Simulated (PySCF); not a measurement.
**CH₄ClGa: NMR shifts at several levels of theory**

Aim: compute the NMR shifts of CH₄ClGa (`[CH3][GaH][Cl]`) at several levels, and see how far they spread and what each costs.

Computed with PySCF 2.14.0, with density-fitted response routines of our own, on a single molecule in the gas phase. Atoms count from 0, in the outputs and in this text.

1 further run of the same task is left out (for a known fault of the program).

### Step 1. Starting geometry

7 atoms, charge 0, multiplicity 1; geometry from: PBE0-D3(BJ)/def2-SVP.

Bonds of the start (Å): C0–Ga1 1.95, Ga1–Cl2 2.16, C0–H3 1.10, C0–H4 1.10, C0–H5 1.10, Ga1–H6 1.56.

### Step 2. NMR shieldings: HF/pcSseg-2

The job: settings as JSON, then the geometry in Å.

```
{"job": {"kind": "nmr", "xc": "HF", "basis": "pcSseg-2", "pop": false}, "charge": 0, "multiplicity": 1}
C     -0.914516    -0.258300     0.054881
Ga     0.881430     0.486904    -0.104018
Cl     2.467633    -0.985320    -0.093975
H     -1.672002     0.383602    -0.416567
H     -1.165499    -0.358430     1.123472
H     -0.944335    -1.261717    -0.393443
H      1.383903     1.960655    -0.221664
```

Method: GIAO HF/pcSseg-2 NMR shielding, non-relativistic, gas phase.

Command:

```sh
OMP_NUM_THREADS=1 python probes_run.py task.json out
```

This one command runs all jobs of the session in turn.

Log:

```text
final grid: 57736 points
cycle   1  E = -2422.9982918663  dE = -5.941e-01  |g| = 6.374e-01  |ddm| = 1.693e+00
cycle   2  E = -2423.0368913315  dE = -3.860e-02  |g| = 5.053e-01  |ddm| = 5.203e-01
cycle   3  E = -2423.0541269513  dE = -1.724e-02  |g| = 5.546e-02  |ddm| = 1.523e-01
cycle   4  E = -2423.0549709981  dE = -8.440e-04  |g| = 1.790e-02  |ddm| = 6.543e-02
cycle   5  E = -2423.0550642972  dE = -9.330e-05  |g| = 3.762e-03  |ddm| = 2.006e-02
cycle   6  E = -2423.0550720717  dE = -7.774e-06  |g| = 8.201e-04  |ddm| = 6.863e-03
cycle   7  E = -2423.0550725696  dE = -4.979e-07  |g| = 2.818e-04  |ddm| = 1.688e-03
cycle   8  E = -2423.0550726223  dE = -5.271e-08  |g| = 9.554e-05  |ddm| = 5.389e-04
cycle   9  E = -2423.0550726280  dE = -5.747e-09  |g| = 2.096e-05  |ddm| = 1.888e-04
cycle  10  E = -2423.0550726284  dE = -3.201e-10  |g| = 4.193e-06  |ddm| = 4.776e-05
converged SCF energy = -2423.0550726284

GIAO shielding tensors (ppm)
atom      isotropic    diamagn.    paramagn.     s11        s22        s33       span
  0 C      195.172     236.697     -41.525    188.069    194.139    203.310     15.241
  1 Ga    1430.428    2638.393   -1207.966   1213.209   1388.346   1689.727    476.518
  2 Cl     943.463    1148.776    -205.313    748.696    989.113   1092.580    343.884
  3 H       31.435      28.276       3.159     26.452     27.887     39.966     13.514
  4 H       31.613      28.228       3.385     27.045     28.392     39.401     12.356
  5 H       31.344      28.405       2.939     25.895     29.556     38.582     12.686
  6 H       26.316      28.102      -1.786     20.125     21.139     37.684     17.559
```

Wall time 7 s (1 thread of Arm Neoverse V2, shared host); peak memory 0.84 GiB.

The references, computed at this level on geometries of the same kind, shield at (ppm): 1H TMS 31.68, 13C TMS 191.5, 71Ga GaH4- 1831, 35Cl HCl 945. Their shielding less the atom's gives the shift. The references are single molecules in the gas phase. Shifts against hydride references such as AlH4− lie on their own scale. Atoms listed in one row are averaged.

| atoms | environment | σ (ppm) | δ (ppm) |
| --- | --- | --- | --- |
| C0 | methyl carbon bonded to Ga | 195.2 | -3.7 |
| H6 | hydrogen on a Ga bonded to C, Cl | 26.32 | 5.37 |
| H3, H4, H5 | hydrogen on a methyl carbon bonded to Ga | 31.46 | 0.22 |
| Ga1 | Ga bonded to C, Cl, H | 1430 | 400 |
| Cl2 | chlorine bonded to Ga | 943 | 1 |

### Step 3. Shielding tensors: LDA/pcSseg-2

The job, as its differences from that of step 2:

```diff
@@ -1,2 +1,2 @@
-{"job": {"kind": "nmr", "xc": "HF", "basis": "pcSseg-2", "pop": false}, "charge": 0, "multiplicity": 1}
+{"job": {"kind": "nmr", "xc": "LDA", "basis": "pcSseg-2", "pop": false}, "charge": 0, "multiplicity": 1}
 C     -0.914516    -0.258300     0.054881
```

Method: GIAO LDA/pcSseg-2 NMR shielding, non-relativistic, gas phase.

Log:

```text
coarse grid: 28800 points
cycle   1  E = -2420.6164177994  dE = -4.615e-01  |g| = 1.665e+00  |ddm| = 1.897e+00
cycle   2  E = -2420.0448498146  dE =  5.716e-01  |g| = 2.824e+00  |ddm| = 1.602e+00
cycle   3  E = -2420.8152427794  dE = -7.704e-01  |g| = 2.223e-01  |ddm| = 1.277e+00
cycle   4  E = -2420.8218267326  dE = -6.584e-03  |g| = 1.439e-01  |ddm| = 3.212e-01
cycle   5  E = -2420.8274447360  dE = -5.618e-03  |g| = 2.803e-02  |ddm| = 1.382e-01
cycle   6  E = -2420.8276625083  dE = -2.178e-04  |g| = 9.803e-03  |ddm| = 3.227e-02
cycle   7  E = -2420.8276840517  dE = -2.154e-05  |g| = 2.868e-03  |ddm| = 6.811e-03
cycle   8  E = -2420.8276858009  dE = -1.749e-06  |g| = 5.697e-04  |ddm| = 2.339e-03
final grid: 57736 points
cycle   9  E = -2420.8276431798  dE =  4.499e-08  |g| = 9.323e-04  |ddm| = 1.840e-03
cycle  10  E = -2420.8276425693  dE =  6.104e-07  |g| = 1.782e-03  |ddm| = 2.086e-03
cycle  11  E = -2420.8276434207  dE = -8.514e-07  |g| = 1.849e-04  |ddm| = 1.336e-03
cycle  12  E = -2420.8276434264  dE = -5.723e-09  |g| = 2.471e-05  |ddm| = 1.254e-04
cycle  13  E = -2420.8276434265  dE = -5.821e-11  |g| = 7.633e-06  |ddm| = 1.325e-05
converged SCF energy = -2420.8276434265

GIAO shielding tensors (ppm)
atom      isotropic    diamagn.    paramagn.     s11        s22        s33       span
  0 C      174.014     243.120     -69.106    154.649    172.345    195.048     40.399
  1 Ga    1010.301    2638.443   -1628.142    716.651   1087.528   1226.725    510.074
  2 Cl     716.936    1148.068    -431.132    381.274    805.082    964.451    583.177
  3 H       30.084      28.492       1.592     25.636     27.074     37.541     11.905
  4 H       30.436      28.363       2.073     26.317     27.549     37.443     11.127
  5 H       30.070      28.539       1.531     25.263     28.614     36.333     11.070
  6 H       23.665      26.491      -2.826     18.010     18.174     34.811     16.801
```

It took 14 s on 1 thread of Arm Neoverse V2, shared host; peak memory 0.69 GiB.

In short: δ C0 6.3, Ga1 650, Cl2 225, H6 7.11, H3 0.57 ppm (means over like atoms).

### Step 4. Shielding tensors: PBE/pcSseg-2

The job, as its differences from that of step 3:

```diff
@@ -1,2 +1,2 @@
-{"job": {"kind": "nmr", "xc": "LDA", "basis": "pcSseg-2", "pop": false}, "charge": 0, "multiplicity": 1}
+{"job": {"kind": "nmr", "xc": "PBE", "basis": "pcSseg-2", "pop": false}, "charge": 0, "multiplicity": 1}
 C     -0.914516    -0.258300     0.054881
```

With the program's defaults for keys left out, this is: GIAO PBE/pcSseg-2 NMR shielding, non-relativistic, gas phase.

Log:

```text
coarse grid: 28800 points
cycle   1  E = -2424.9713810568  dE = -4.623e-01  |g| = 1.557e+00  |ddm| = 1.872e+00
cycle   2  E = -2424.4698581150  dE =  5.015e-01  |g| = 2.636e+00  |ddm| = 1.571e+00
cycle   3  E = -2425.1584983379  dE = -6.886e-01  |g| = 1.860e-01  |ddm| = 1.207e+00
cycle   4  E = -2425.1628064270  dE = -4.308e-03  |g| = 1.251e-01  |ddm| = 2.781e-01
cycle   5  E = -2425.1671771021  dE = -4.371e-03  |g| = 2.300e-02  |ddm| = 1.207e-01
cycle   6  E = -2425.1673304323  dE = -1.533e-04  |g| = 7.700e-03  |ddm| = 2.732e-02
cycle   7  E = -2425.1673436764  dE = -1.324e-05  |g| = 2.339e-03  |ddm| = 5.772e-03
cycle   8  E = -2425.1673449083  dE = -1.232e-06  |g| = 3.999e-04  |ddm| = 1.910e-03
final grid: 57736 points
cycle   9  E = -2425.1673107864  dE = -5.779e-08  |g| = 5.838e-04  |ddm| = 1.677e-03
cycle  10  E = -2425.1673105940  dE =  1.924e-07  |g| = 1.029e-03  |ddm| = 1.258e-03
cycle  11  E = -2425.1673108801  dE = -2.861e-07  |g| = 1.212e-04  |ddm| = 7.883e-04
cycle  12  E = -2425.1673108828  dE = -2.707e-09  |g| = 1.556e-05  |ddm| = 8.752e-05
cycle  13  E = -2425.1673108828  dE = -2.319e-11  |g| = 5.253e-06  |ddm| = 1.061e-05
converged SCF energy = -2425.1673108828

GIAO shielding tensors (ppm)
atom      isotropic    diamagn.    paramagn.     s11        s22        s33       span
  0 C      175.097     241.913     -66.817    159.625    172.875    192.790     33.165
  1 Ga    1105.554    2638.480   -1532.926    855.737   1142.651   1318.274    462.537
  2 Cl     763.566    1148.397    -384.832    461.540    852.569    976.588    515.048
  3 H       30.600      28.749       1.851     26.207     27.596     37.996     11.789
  4 H       30.882      28.680       2.202     26.852     28.078     37.715     10.864
  5 H       30.565      28.811       1.754     25.823     29.154     36.719     10.897
  6 H       24.507      27.247      -2.740     18.833     19.018     35.671     16.838
```

Wall time 16 s (1 thread of Arm Neoverse V2, shared host); peak memory 0.7 GiB.

In short: δ C0 4.3, Ga1 571, Cl2 170, H6 6.67, H3 0.50 ppm (means over like atoms).

### Step 5. Nuclear shieldings: BLYP/pcSseg-2

The job, as its differences from that of step 4:

```diff
@@ -1,2 +1,2 @@
-{"job": {"kind": "nmr", "xc": "PBE", "basis": "pcSseg-2", "pop": false}, "charge": 0, "multiplicity": 1}
+{"job": {"kind": "nmr", "xc": "BLYP", "basis": "pcSseg-2", "pop": false}, "charge": 0, "multiplicity": 1}
 C     -0.914516    -0.258300     0.054881
```

With the program's defaults for keys left out, this is: GIAO BLYP/pcSseg-2 NMR shielding, non-relativistic, gas phase.

Log:

```text
coarse grid: 28800 points
cycle   1  E = -2425.5437376809  dE = -4.417e-01  |g| = 1.597e+00  |ddm| = 1.870e+00
cycle   2  E = -2424.9640779668  dE =  5.797e-01  |g| = 2.756e+00  |ddm| = 1.670e+00
cycle   3  E = -2425.7430136917  dE = -7.789e-01  |g| = 2.048e-01  |ddm| = 1.307e+00
cycle   4  E = -2425.7488274581  dE = -5.814e-03  |g| = 1.437e-01  |ddm| = 3.199e-01
cycle   5  E = -2425.7544574748  dE = -5.630e-03  |g| = 2.688e-02  |ddm| = 1.360e-01
cycle   6  E = -2425.7546691760  dE = -2.117e-04  |g| = 8.955e-03  |ddm| = 3.218e-02
cycle   7  E = -2425.7546862687  dE = -1.709e-05  |g| = 2.708e-03  |ddm| = 6.504e-03
cycle   8  E = -2425.7546879519  dE = -1.683e-06  |g| = 4.864e-04  |ddm| = 2.291e-03
final grid: 57736 points
cycle   9  E = -2425.7546492795  dE = -2.847e-08  |g| = 7.389e-04  |ddm| = 1.954e-03
cycle  10  E = -2425.7546489466  dE =  3.329e-07  |g| = 1.344e-03  |ddm| = 1.642e-03
cycle  11  E = -2425.7546494288  dE = -4.822e-07  |g| = 1.668e-04  |ddm| = 1.039e-03
cycle  12  E = -2425.7546494338  dE = -4.913e-09  |g| = 1.886e-05  |ddm| = 1.153e-04
cycle  13  E = -2425.7546494338  dE = -4.275e-11  |g| = 5.817e-06  |ddm| = 1.361e-05
converged SCF energy = -2425.7546494338

GIAO shielding tensors (ppm)
atom      isotropic    diamagn.    paramagn.     s11        s22        s33       span
  0 C      169.624     240.629     -71.005    153.878    166.622    188.372     34.494
  1 Ga    1081.936    2637.905   -1555.969    826.769   1131.121   1287.920    461.151
  2 Cl     740.637    1148.775    -408.138    423.860    837.997    960.053    536.193
  3 H       30.746      29.183       1.563     26.542     27.855     37.841     11.299
  4 H       31.019      29.084       1.935     27.193     28.357     37.507     10.314
  5 H       30.719      29.225       1.495     26.184     29.419     36.555     10.371
  6 H       24.665      27.272      -2.607     19.025     19.181     35.789     16.764
```

Wall time 16 s (1 thread of Arm Neoverse V2, shared host); peak memory 0.7 GiB.

Key values: δ C0 5.4, Ga1 578, Cl2 180, H6 6.71, H3 0.55 ppm (means over like atoms).

### Step 6. Shielding tensors: BP86/pcSseg-2

The job, as its differences from that of step 5:

```diff
@@ -1,2 +1,2 @@
-{"job": {"kind": "nmr", "xc": "BLYP", "basis": "pcSseg-2", "pop": false}, "charge": 0, "multiplicity": 1}
+{"job": {"kind": "nmr", "xc": "BP86", "basis": "pcSseg-2", "pop": false}, "charge": 0, "multiplicity": 1}
 C     -0.914516    -0.258300     0.054881
```

Level: GIAO BP86/pcSseg-2 NMR shielding, non-relativistic, gas phase.

Log:

```text
coarse grid: 28800 points
cycle   1  E = -2425.8250495536  dE = -4.586e-01  |g| = 1.553e+00  |ddm| = 1.862e+00
cycle   2  E = -2425.3211429180  dE =  5.039e-01  |g| = 2.642e+00  |ddm| = 1.564e+00
cycle   3  E = -2426.0103293196  dE = -6.892e-01  |g| = 1.894e-01  |ddm| = 1.209e+00
cycle   4  E = -2426.0147841395  dE = -4.455e-03  |g| = 1.296e-01  |ddm| = 2.828e-01
cycle   5  E = -2426.0194423451  dE = -4.658e-03  |g| = 2.371e-02  |ddm| = 1.228e-01
cycle   6  E = -2426.0196055042  dE = -1.632e-04  |g| = 7.699e-03  |ddm| = 2.799e-02
cycle   7  E = -2426.0196187887  dE = -1.328e-05  |g| = 2.359e-03  |ddm| = 5.727e-03
cycle   8  E = -2426.0196199347  dE = -1.146e-06  |g| = 4.010e-04  |ddm| = 1.848e-03
final grid: 57736 points
cycle   9  E = -2426.0195801824  dE = -5.796e-08  |g| = 5.985e-04  |ddm| = 1.717e-03
cycle  10  E = -2426.0195799548  dE =  2.276e-07  |g| = 1.053e-03  |ddm| = 1.284e-03
cycle  11  E = -2426.0195802808  dE = -3.260e-07  |g| = 1.251e-04  |ddm| = 8.057e-04
cycle  12  E = -2426.0195802837  dE = -2.895e-09  |g| = 1.672e-05  |ddm| = 9.089e-05
cycle  13  E = -2426.0195802837  dE = -3.092e-11  |g| = 5.811e-06  |ddm| = 1.114e-05
converged SCF energy = -2426.0195802837

GIAO shielding tensors (ppm)
atom      isotropic    diamagn.    paramagn.     s11        s22        s33       span
  0 C      173.954     242.060     -68.106    158.083    171.901    191.880     33.797
  1 Ga    1088.537    2638.728   -1550.191    832.232   1134.303   1299.077    466.844
  2 Cl     756.397    1148.507    -392.110    447.820    846.928    974.443    526.623
  3 H       30.611      28.846       1.764     26.267     27.642     37.923     11.656
  4 H       30.902      28.769       2.132     26.913     28.124     37.668     10.756
  5 H       30.577      28.906       1.671     25.878     29.202     36.651     10.772
  6 H       24.473      27.244      -2.771     18.829     18.979     35.611     16.782
```

It took 16 s on 1 thread of Arm Neoverse V2, shared host; peak memory 0.7 GiB.

Key values: δ C0 5.2, Ga1 576, Cl2 174, H6 6.76, H3 0.54 ppm (means over like atoms).

[end of part 1 of 2]
